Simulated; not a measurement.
# ZrTiO4: the cell at several levels of theory, part 3 of 3

The system is ZrTiO4, tetragonal host, a generated structure that needn't be the ground state.

Plane waves. The steps go on from the part before.

## Step 4: Relaxing with PBEsol

It starts from the cell of step 2.

File input.yaml:

```yaml
crystal:
  lattice:
    - [3.5127754605, 0.0, 0.0]
    - [0.0, 3.5127754605, 0.0]
    - [0.0, 0.0, 5.2828431387]
  atoms:
    - { symbol: Zr, position: [0.0, 0.0, 0.0] }
    - { symbol: Ti, position: [0.5, 0.5, 0.5] }
    - { symbol: O, position: [0.5, 0.0, 0.3357935207] }
    - { symbol: O, position: [0.5, 0.0, 0.8122688671] }
    - { symbol: O, position: [0.0, 0.5, 0.6642064793] }
    - { symbol: O, position: [0.0, 0.5, 0.1877311329] }
kpoints:
  mp_grid: { grid: [6, 6, 4] }
hamiltonian:
  xc: pbesol
scf:
  occupations: { method: fermi_dirac, width: 0.02 }
relax:
  f_tol: 0.005
  cell: {}
```

The run is started by

```
dft run input.yaml --threads 4 --pin off --max-ram 6451MiB --backend cpu --events-out ev --progress --plain --runs-dir out
```

The log of the run:

```text
Warning: RAYON_NUM_THREADS=4 ignored (pool sized by the plan → 4); use --threads N
Engine: dft, x86_64-unknown-linux-gnu
Pseudopotentials: kind: paw
Pseudopotential: Zr, paw, valence charge 12, recommended cutoff 420 eV (normal), Zr.paw
Pseudopotential: Ti, paw, valence charge 12, recommended cutoff 420 eV (normal), Ti.paw
Pseudopotential: O, paw, valence charge 6, recommended cutoff 420 eV (normal), O.paw
Functional definition: PBEsol
  exchange = pbesol_x
  correlation = pbesol_c
Crystal: 6 atoms, lattice volume = 65.188 Å³
Basis set: ecut = 420 eV, 1277 PW (Γ), exchange–correlation on 48×48×72 points (8 copies of the dense FFT grid, shifted against one another)
Bands: 30, of which v1, the nominal top of the filled ones, is band 24 counted from 1 (23 counted from 0)
Symmetry: 8 space group operations
Space group: P-4m2 (ITA 115), of the structure as read, at distance tolerance 4.0e-5 Å
k-points: 30 of 144 (time reversal used)
Non-local potential: Zr, projectors of the file, l = 0: 3, l = 1: 2, l = 2: 2, l = 3: 2
Non-local potential: Ti, projectors of the file, l = 0: 3, l = 1: 2, l = 2: 3, l = 3: 1
Non-local potential: O, projectors of the file, l = 0: 2, l = 1: 2, l = 2: 1
PAW form: soft (Blöchl's): semilocal exchange-correlation on the pseudo side does not see the compensation charge
PAW frozen core: Zr, regenerated for the run's functional, and the local potential with it (the file was generated under x = pbe(κ = 0.804, μ = 0.2195149727645171), c = pbe(β = 0.06672455060314922))
PAW frozen core: Ti, regenerated for the run's functional, and the local potential with it (the file was generated under x = pbe(κ = 0.804, μ = 0.2195149727645171), c = pbe(β = 0.06672455060314922))
PAW frozen core: O, regenerated for the run's functional, and the local potential with it (the file was generated under x = pbe(κ = 0.804, μ = 0.2195149727645171), c = pbe(β = 0.06672455060314922))
PAW one-centre angular grid: Zr, 590 points (default); XC on 64 Gauss nodes
PAW one-centre angular grid: Ti, 590 points (default); XC on 64 Gauss nodes
PAW one-centre angular grid: O, 110 points (default); XC on 64 Gauss nodes
Initial density: superposition of atomic densities (neutral atoms: chi_scale 0, normalization atom), corrected by the library's trained network
Initial wavefunctions: pseudopotential atomic-orbital guess
Functional: x = pbesol(κ = 0.804, μ = 0.12345679012345678), c = pbesol(β = 0.046)
SCF iter   1: F=—  HF=-8854.860192 eV  |F-HF|=—  |Δ(HF+E_count)|=         —  Δρ=1.94e-2  dr2=2.07e-1  ethr=1.77e-3  ⟨swp⟩=5.8  Hψ=3716  notcnv=0
preconditioner: auto → Resta (q_TF=auto, 2.593 Å⁻¹)  ε∞=5.8  [insulator: Δε(μ)=2.171 eV  Ē_g=12.931 eV  σ=0.020 eV  W_gap=1.00  n_scr=20 (ndim 8)  ℏωp=28.4 eV  f_vac=0.016  D(μ)=0.00/eV (n_scr^D=0)  ε∞_Penn≈5.8]
SCF iter   2: F=—  HF=-8854.827356 eV  |F-HF|=—  |Δ(HF+E_count)|=   3.28e-2  Δρ=9.70e-3  dr2=6.01e-2  ethr=4.32e-4  ⟨swp⟩=2.0  Hψ=1591  notcnv=0  defer=58
SCF iter   3: F=—  HF=-8854.817613 eV  |F-HF|=—  |Δ(HF+E_count)|=   9.74e-3  Δρ=2.69e-3  dr2=3.25e-3  ethr=1.25e-4  ⟨swp⟩=2.1  Hψ=1303  notcnv=0  defer=58
SCF iter   4: F=—  HF=-8854.817338 eV  |F-HF|=—  |Δ(HF+E_count)|=   2.75e-4  Δρ=1.17e-3  dr2=6.49e-4  ethr=6.78e-6  ⟨swp⟩=2.1  Hψ=1371  notcnv=0  defer=58
SCF iter   5: F=—  HF=-8854.817347 eV  |F-HF|=—  |Δ(HF+E_count)|=   9.30e-6  Δρ=4.26e-4  dr2=1.07e-4  ethr=1.35e-6  ⟨swp⟩=2.3  Hψ=1276  notcnv=0  defer=58
SCF iter   6: F=—  HF=-8854.817359 eV  |F-HF|=—  |Δ(HF+E_count)|=   1.23e-5  Δρ=1.25e-4  dr2=1.10e-5  ethr=2.23e-7  ⟨swp⟩=2.0  Hψ=1191  notcnv=0  defer=58
SCF iter   7: F=—  HF=-8854.817181 eV  |F-HF|=—  |Δ(HF+E_count)|=   1.79e-4  Δρ=4.00e-5  dr2=1.15e-6  ethr=2.29e-8  ⟨swp⟩=2.0  Hψ=1246  notcnv=0  defer=58
SCF iter   8: F=—  HF=-8854.817181 eV  |F-HF|=—  |Δ(HF+E_count)|=   3.89e-7  Δρ=2.11e-5  dr2=3.82e-7  ethr=2.40e-9  ⟨swp⟩=2.0  Hψ=1483  notcnv=0  defer=58
SCF iter   9: F=-8854.817181 eV  HF=-8854.817181 eV  |F-HF|=2.30e-8  |Δ(HF+E_count)|=   4.18e-8  Δρ=5.76e-6  dr2=2.59e-8  ethr=2.08e-10  ⟨swp⟩=2.9  Hψ=2847  notcnv=0
SCF 1 converged in 9 iterations: F = -8854.817181 eV  dr2 = 2.59e-8
relax step   1: F+E_penalty+E_count = -8854.81718112 eV  Δ(F+E_penalty+E_count) = +0.000e0 eV  max|allowed force component| = 4.778e-2 eV/Å  Δτ_max = 0.0000 Å  P = -6.969 GPa  Ω = 65.188 Å³  (9 SCF iters, dr2 threshold 1.00e-7 eV, accepted)
Crystal: 6 atoms, lattice volume = 62.788 Å³
Basis set: ecut = 420 eV, 1229 PW (Γ), exchange–correlation on 48×48×72 points (8 copies of the dense FFT grid, shifted against one another)
Initial density: handed on by an earlier stage of this run
Initial wavefunctions: those handed on with the density
iter 1 solved again at ethr=5.69e-5 eV; its pass at ethr=3.10e-3 eV (dr2=2.73e-2 eV) is discarded
SCF iter   1: F=—  HF=-8854.888792 eV  |F-HF|=—  |Δ(HF+E_count)|=         —  Δρ=6.92e-3  dr2=2.77e-2  ethr=5.69e-5  ⟨swp⟩=1.4  Hψ=4807  notcnv=0
preconditioner: auto → Resta (q_TF=auto, 2.609 Å⁻¹)  ε∞=5.7  [insulator: Δε(μ)=2.524 eV  Ē_g=13.274 eV  σ=0.020 eV  W_gap=1.00  n_scr=20 (ndim 8)  ℏωp=28.9 eV  f_vac=0.007  D(μ)=0.00/eV (n_scr^D=0)  ε∞_Penn≈5.7]
SCF iter   2: F=—  HF=-8854.884099 eV  |F-HF|=—  |Δ(HF+E_count)|=   4.69e-3  Δρ=2.70e-3  dr2=5.72e-3  ethr=5.69e-5  ⟨swp⟩=2.5  Hψ=1439  notcnv=0
SCF iter   3: F=—  HF=-8854.883219 eV  |F-HF|=—  |Δ(HF+E_count)|=   8.80e-4  Δρ=8.45e-4  dr2=6.44e-4  ethr=1.19e-5  ⟨swp⟩=2.3  Hψ=1147  notcnv=0
SCF iter   4: F=—  HF=-8854.883179 eV  |F-HF|=—  |Δ(HF+E_count)|=   3.96e-5  Δρ=2.55e-4  dr2=4.02e-5  ethr=1.34e-6  ⟨swp⟩=2.3  Hψ=1238  notcnv=0
SCF iter   5: F=—  HF=-8854.882961 eV  |F-HF|=—  |Δ(HF+E_count)|=   2.18e-4  Δρ=1.01e-4  dr2=6.54e-6  ethr=8.37e-8  ⟨swp⟩=2.0  Hψ=1259  notcnv=0
SCF iter   6: F=-8854.882963 eV  HF=-8854.882963 eV  |F-HF|=1.11e-7  |Δ(HF+E_count)|=   2.38e-6  Δρ=1.96e-5  dr2=2.75e-7  ethr=1.25e-9  ⟨swp⟩=3.0  Hψ=3387  notcnv=0
SCF 2 converged in 6 iterations: F = -8854.882963 eV  dr2 = 2.75e-7
relax step   2: F+E_penalty+E_count = -8854.88296328 eV  Δ(F+E_penalty+E_count) = -6.578e-2 eV  max|allowed force component| = 2.351e-1 eV/Å  Δτ_max = 0.0201 Å  P = +0.441 GPa  Ω = 62.788 Å³  energy of the carried Pulay correction = +1.278e-2 eV  (6 SCF iters, dr2 threshold 6.00e-7 eV, accepted)
Crystal: 6 atoms, lattice volume = 62.612 Å³
Basis set: ecut = 420 eV, 1221 PW (Γ), exchange–correlation on 48×48×72 points (8 copies of the dense FFT grid, shifted against one another)
iter 1 solved again at ethr=1.73e-6 eV; its pass at ethr=3.10e-3 eV (dr2=8.31e-4 eV) is discarded
SCF iter   1: F=—  HF=-8854.888030 eV  |F-HF|=—  |Δ(HF+E_count)|=         —  Δρ=1.23e-3  dr2=8.17e-4  ethr=1.73e-6  ⟨swp⟩=2.3  Hψ=4361  notcnv=0
preconditioner: auto → Resta (q_TF=auto, 2.610 Å⁻¹)  ε∞=5.8  [insulator: Δε(μ)=2.444 eV  Ē_g=13.240 eV  σ=0.020 eV  W_gap=1.00  n_scr=20 (ndim 8)  ℏωp=28.9 eV  f_vac=0.011  D(μ)=0.00/eV (n_scr^D=0)  ε∞_Penn≈5.8]
SCF iter   2: F=—  HF=-8854.887907 eV  |F-HF|=—  |Δ(HF+E_count)|=   1.23e-4  Δρ=6.79e-4  dr2=2.48e-4  ethr=1.70e-6  ⟨swp⟩=2.0  Hψ=1230  notcnv=0
SCF iter   3: F=—  HF=-8854.887644 eV  |F-HF|=—  |Δ(HF+E_count)|=   2.62e-4  Δρ=4.09e-4  dr2=9.27e-5  ethr=5.17e-7  ⟨swp⟩=2.3  Hψ=1269  notcnv=0
SCF iter   4: F=—  HF=-8854.887630 eV  |F-HF|=—  |Δ(HF+E_count)|=   1.43e-5  Δρ=8.25e-5  dr2=4.43e-6  ethr=1.93e-7  ⟨swp⟩=2.5  Hψ=1389  notcnv=0
SCF iter   5: F=-8854.887630 eV  HF=-8854.887630 eV  |F-HF|=1.11e-7  |Δ(HF+E_count)|=   3.76e-8  Δρ=2.59e-5  dr2=4.17e-7  ethr=1.25e-9  ⟨swp⟩=3.0  Hψ=3370  notcnv=0
SCF 3 converged in 5 iterations: F = -8854.887630 eV  dr2 = 4.17e-7
relax step   3: F+E_penalty+E_count = -8854.88763025 eV  Δ(F+E_penalty+E_count) = -4.667e-3 eV  max|allowed force component| = 8.132e-2 eV/Å  Δτ_max = 0.0146 Å  P = +0.507 GPa  Ω = 62.612 Å³  energy of the carried Pulay correction = +1.374e-2 eV  (5 SCF iters, dr2 threshold 6.00e-7 eV, accepted)
[... 10 lines left out ...]
relax step   4: F+E_penalty+E_count = -8854.88984317 eV  Δ(F+E_penalty+E_count) = -2.213e-3 eV  max|allowed force component| = 6.968e-2 eV/Å  Δτ_max = 0.0078 Å  P = +0.271 GPa  Ω = 62.517 Å³  energy of the carried Pulay correction = +1.426e-2 eV  (6 SCF iters, dr2 threshold 6.00e-7 eV, accepted)
[... 10 lines left out ...]
relax step   5: F+E_penalty+E_count = -8854.89061966 eV  Δ(F+E_penalty+E_count) = -7.765e-4 eV  max|allowed force component| = 1.233e-2 eV/Å  Δτ_max = 0.0094 Å  P = +0.007 GPa  Ω = 62.473 Å³  energy of the carried Pulay correction = +1.450e-2 eV  (6 SCF iters, dr2 threshold 3.03e-7 eV, accepted)
[... 9 lines left out ...]
relax step   6: F+E_penalty+E_count = -8854.89060038 eV  Δ(F+E_penalty+E_count) = +1.928e-5 eV  max|allowed force component| = 6.881e-4 eV/Å  Δτ_max = 0.0009 Å  P = -0.005 GPa  Ω = 62.480 Å³  energy of the carried Pulay correction = +1.446e-2 eV  (5 SCF iters, dr2 threshold 3.72e-8 eV, accepted)
[... 11 lines left out ...]
relax step   7: F+E_penalty+E_count = -8854.87914129 eV  Δ(F+E_penalty+E_count) = +1.146e-2 eV  max|allowed force component| = 1.772e-3 eV/Å  Δτ_max = 0.0000 Å  P = -0.340 GPa  Ω = 62.480 Å³  stress off target by 3.88e-1 GPa  SCF on the basis re-selected at this cell (its energy is not comparable with the rows above)  (7 SCF iters)
[... 10 lines left out ...]
relax step   8: F+E_penalty+E_count = -8854.87989059 eV  Δ(F+E_penalty+E_count) = -7.493e-4 eV  max|allowed force component| = 2.138e-3 eV/Å  Δτ_max = 0.0023 Å  P = -0.060 GPa  Ω = 62.370 Å³  energy of the carried Pulay correction = +6.030e-4 eV  (5 SCF iters, dr2 threshold 3.77e-7 eV, accepted)
[... 9 lines left out ...]
relax step   9: F+E_penalty+E_count = -8854.87998695 eV  Δ(F+E_penalty+E_count) = -9.636e-5 eV  max|allowed force component| = 3.627e-5 eV/Å  Δτ_max = 0.0002 Å  P = -0.001 GPa  Ω = 62.352 Å³  energy of the carried Pulay correction = +6.962e-4 eV  (5 SCF iters, dr2 threshold 1.10e-8 eV, accepted)
iter 1 solved again at ethr=2.74e-8 eV; its pass at ethr=3.10e-3 eV (dr2=1.32e-5 eV) is discarded
SCF iter   1: F=—  HF=-8854.879555 eV  |F-HF|=—  |Δ(HF+E_count)|=         —  Δρ=2.09e-5  dr2=4.12e-8  ethr=2.74e-8  ⟨swp⟩=3.0  Hψ=6419  notcnv=0
SCF iter   2: F=—  HF=-8854.879343 eV  |F-HF|=—  |Δ(HF+E_count)|=   2.12e-4  Δρ=9.69e-6  dr2=1.43e-8  ethr=8.59e-11  ⟨swp⟩=2.0  Hψ=1621  notcnv=0
SCF iter   3: F=—  HF=-8854.879343 eV  |F-HF|=—  |Δ(HF+E_count)|=   1.01e-8  Δρ=4.43e-6  dr2=5.03e-9  ethr=2.98e-11  ⟨swp⟩=2.5  Hψ=1419  notcnv=0
SCF iter   4: F=—  HF=-8854.879343 eV  |F-HF|=—  |Δ(HF+E_count)|=   1.70e-9  Δρ=1.10e-6  dr2=6.53e-10  ethr=1.05e-11  ⟨swp⟩=2.2  Hψ=1350  notcnv=0
SCF iter   5: F=—  HF=-8854.879343 eV  |F-HF|=—  |Δ(HF+E_count)|=  1.13e-10  Δρ=4.40e-7  dr2=1.37e-10  ethr=1.36e-12  ⟨swp⟩=2.0  Hψ=1235  notcnv=0
SCF iter   6: F=-8854.879343 eV  HF=-8854.879343 eV  |F-HF|=3.64e-12  |Δ(HF+E_count)|=  4.55e-11  Δρ=2.05e-7  dr2=3.05e-11  ethr=1.00e-12  ⟨swp⟩=4.1  Hψ=2833  notcnv=0
SCF 10 converged in 6 iterations: F = -8854.879343 eV  dr2 = 3.05e-11
relax step  10: F+E_penalty+E_count = -8854.87934264 eV  Δ(F+E_penalty+E_count) = +6.443e-4 eV  max|allowed force component| = 1.691e-4 eV/Å  Δτ_max = 0.0000 Å  P = -0.012 GPa  Ω = 62.352 Å³  stress off target by 1.99e-2 GPa  SCF on the basis re-selected at this cell (its energy is not comparable with the rows above)  (6 SCF iters)
basis re-selected at this cell: Δ(F+E_penalty+E_count) = +6.443e-4 eV, ΔP = -0.012 GPa vs the last step (what re-selecting the basis moved, of the pressure what is left beyond the Pulay correction that the steps carried, after the strain that the cell walked since its last selection, with what the two solves' SCF thresholds leave and, on support functions, any second-order correction that the steps lacked; it is no measure of the basis error at this ecutwfc). This SCF's stress stands 1.99e-2 GPa from its target on what of the cell is left free (relax.cell.stress_tol is 5.00e-2 GPa) and its largest allowed force component is 1.69e-4 eV/Å (relax.f_tol is 5.00e-3 eV/Å): within both
SCF converged after 6 iterations
Free energy (F): -8854.879343 eV
Harris-Foulkes:  -8854.879343 eV  (|F-HF|=3.64e-12)
Internal energy: -8854.879343 eV  (E = F + TS)
E sigma→0 (E₀):  -8854.879343 eV
Fermi energy:    11.926324 eV
--- Per-component energies (eV) ---
  E_band       = -230.690268
  E_kinetic    = 1309.913918
  E_local      = -2549.683634  (includes V_loc(G=0)·N_el)
  E_nonlocal   = 274.851158
  E_hartree    = 907.030302
  E_xc         = -552.600259
  E_vxc        = -691.178545  (∫ρ·V_xc dr)
  E_paw        = -4527.926860  (= ΣΔE_a)
  E_vpaw       = -388.663643  (= ΣTr[D̂ρ^β])
  E_aug_tail   = 0.010001  (compensation charges beyond the density's cutoff)
  E_ewald      = -3716.920226
  E_core_change = 0.446256  (= ΣΔE_core)
  E_smearing   = -0.000000  (= −TS)
  E_closure    = 0.000000  (closes the sum)
  Σ components = -8854.879343   (vs F -8854.879343, Δ=0.00e0)
--- Forces (eV/Å), atoms counted from 1 ---
  atom   1  Zr     0.00000000     0.00000000     0.00000000
  atom   2  Ti     0.00000000     0.00000000     0.00000000
  atom   3  O      0.00000000     0.00000000     0.00009026
  atom   4  O     -0.00000000     0.00000000    -0.00016908
  atom   5  O      0.00000000     0.00000000    -0.00009026
  atom   6  O     -0.00000000    -0.00000000     0.00016908
  max |Σ_I F_I| component: 1.25e-16 eV/Å
--- Stress (GPa, compression-positive) ---
       -0.008510      -0.000000      -0.000000
       -0.000000      -0.008510       0.000000
       -0.000000       0.000000      -0.019904
  P = ⅓ Tr σ = -0.0123 GPa (-0.123 kbar)
--- Relaxed structure (8 steps of the walk, 8 accepted, 2 SCFs on fresh bases) ---
  F+E_penalty+E_count = -8854.87934264 eV   max|allowed force component| = 1.691e-4 eV/Å   (the final SCF, on the basis selected at the relaxed cell)
  cell:  # Å, volume = 62.3524 Å³
    - [3.478968874746169, 0.0, -6.051604604144929e-33]
    - [1.050625799330717e-35, 3.478968874746169, 0.0]
    - [-9.100973922364476e-33, 0.0, 5.15172188156532]
  atoms:
    - { symbol: Zr, position: [-5.0143353826932135e-34, 0.0, -1.6461221158431196e-19] }
    - { symbol: Ti, position: [0.5, 0.5, 0.49999999999999994] }
    - { symbol: O, position: [0.5, 0.0, 0.327931161061753] }
    - { symbol: O, position: [0.5, 0.0, 0.8039609889417307] }
    - { symbol: O, position: [8.897875314619618e-34, 0.5, 0.672068838938247] }
    - { symbol: O, position: [7.801346392663925e-34, 0.5, 0.1960390110582691] }
```

It took 14 s on 4 threads of Intel Xeon Platinum 8259CL at 2.50GHz (Skylake/Cascade Lake), shared host; peak memory 0.45 GiB.

The path of the relaxation:

```tsv
step	energy change (meV/atom)	largest force (eV/Å)	pressure (GPa)	volume (Å³/atom)
1	0.0	0.0478	-6.97	10.865
2	-11.0	0.2351	0.44	10.465
3	-11.7	0.0813	0.51	10.435
4	-12.1	0.0697	0.27	10.419
5	-12.2	0.0123	0.01	10.412
6	-12.2	0.0007	0.00	10.413
7	-10.3	0.0018	-0.34	10.413
8	-10.5	0.0021	-0.06	10.395
9	-10.5	0.0000	0.00	10.392
10	-10.4	0.0002	-0.01	10.392
```

Steps 7, 10 solve the same cell on a plane-wave basis chosen anew, so the energy can jump there without a move.

The table lists every geometry solved, with passes on a fresh basis, whose energies don't compare exactly with the rows above.

|  | before | after | change |
| --- | --- | --- | --- |
| a (Å) | 3.513 | 3.479 | -0.96 % |
| c (Å) | 5.283 | 5.152 | -2.48 % |
| volume (Å³/atom) | 10.865 | 10.392 | -4.35 % |
| shortest distance (Å) | 1.959 | 1.952 | -0.34 % |
| space group | P-4m2 | P-4m2 | same |

## Step 5: All levels compared

The summary covers parts 1 to 3.

| level | a (Å) | c (Å) | volume (Å³/atom) | space group | SCF geometries |
| --- | --- | --- | --- | --- | --- |
| PBE | 3.513 | 5.283 | 10.865 | P-4m2 | 13 |
| r2SCAN | 3.490 | 5.208 | 10.575 | P-4m2 | 7 |
| PBEsol | 3.479 | 5.152 | 10.392 | P-4m2 | 10 |

**Reading.** The first relaxation changed the volume by +2.4 % from the start. The volume runs from PBEsol (least) to PBE (most), a spread of 4.5 %, or 1.5 % in length if all axes shared it alike.
